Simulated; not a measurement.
**MnFeSi2: from a guess to a relaxed structure**

Aim: relax a trial structure of MnFeSi2 and see where it ends.

Program: an electronic-structure code. Level of theory: DFT PBE, scalar-relativistic, plane waves, PAW. These are calculated values, not measurements.

**1. The system as given**

Symmetry: P3m1, No. 156, trigonal system. The conventional cell has a = 3.474 Å, b = 3.474 Å, c = 6.066 Å, α = 90.00°, β = 90.00°, γ = 120.00°. Mn (site symmetry 3m) is surrounded by 6 Si at 2.58 to 2.82 Å. Around Fe (site symmetry 3m) lie 6 Si at 2.30 to 2.41 Å. Si (site symmetry 3m) has 3 Fe at 2.30 Å and 1 Si at 2.47 Å and 3 Mn at 2.58 Å as nearest neighbours. Around Si (site symmetry 3m) lie 3 Fe at 2.41 Å and 1 Si at 2.47 Å and 3 Mn at 2.82 Å.

Structure file:

```
CELL_PARAMETERS angstrom
3.47371 0.00000 0.00000
-1.73686 3.00832 0.00000
0.00000 0.00000 6.06556
ATOMIC_POSITIONS crystal
Mn 0.66667 0.33333 0.21817
Fe 0.33333 0.66667 0.76584
Si 0.00000 0.00000 0.95144
Si 0.00000 0.00000 0.54493
```

Recipe of the guess: random cell by space group and Wyckoff sites (P3m1, No. 156). Lengths come from tabulated atomic sizes and are only a guess.

**2. A first look at the guess**

Contents of input.yaml:

```yaml
crystal:
  lattice:
    - [3.47371226, 0.0, 0.0]
    - [-1.73685613, 3.00832306, 0.0]
    - [0.0, 0.0, 6.06556499]
  atoms:
    - { symbol: Mn, position: [0.66666667, 0.33333333, 0.21817149], spin: -4.0 }
    - { symbol: Fe, position: [0.33333333, 0.66666667, 0.76583834], spin: 4.0 }
    - { symbol: Si, position: [0.0, 0.0, 0.9514375] }
    - { symbol: Si, position: [0.0, 0.0, 0.54493059] }
basis:
  ecutwfc: 420
kpoints:
  mp_grid: { grid: [6, 6, 4] }
hamiltonian:
  xc: pbe
scf:
  occupations: { method: gaussian, width: 0.1 }
  lower_state_search: "off"
output:
  forces: true
  stress: true
  eigenvalues: true
  populations: true
magnetization:
  spin_polarized: true
```

Run with:

```sh
$ dft run input.yaml --threads 4 --pin off --max-ram 8192MiB --backend cpu --events-out ev --progress --plain --runs-dir out
```

The session goes on with these runs: a loose first relaxation; relaxation on the finer mesh.

Before running it: what results should come out? Wanted: conventional cell; volume; energy over the elements; gap on the mesh; total moment.

**Answer**, as computed:

| quantity | value |
| --- | --- |
| symmetry at the end (tolerance 0.05 Å) | space group P-6m2 (No. 187) |
| conventional cell | a = 3.539 Å, b = 3.539 Å, c = 4.741 Å, α = 90.00°, β = 90.00°, γ = 120.00° |
| volume | 12.86 Å³/atom |
| energy over the elements | +0.04 eV/atom |
| gap on the mesh | none (metal) |
| total moment | -0.96 μB/cell |

What this shows: The symmetry goes from space group P3m1 (No. 156) to space group P-6m2 (No. 187), and the volume per atom shrinks by 18.9 % from the first guess. The formation energy of this structure is too near zero to say whether it is bound against the elements. No finished test with a distortion of lower symmetry is shown, so the end may be a saddle point. Other magnetic orders were not searched.

Wall times with 4 atoms in the input, where recorded: PBE single point, 18 s; PBE cell relaxation (2 runs), 45 to 79 s each. They ran on 4 threads of Arm Neoverse V2. The times give a sense of scale, and aren't a controlled comparison. The hosts were shared with other jobs. The program was a development build.
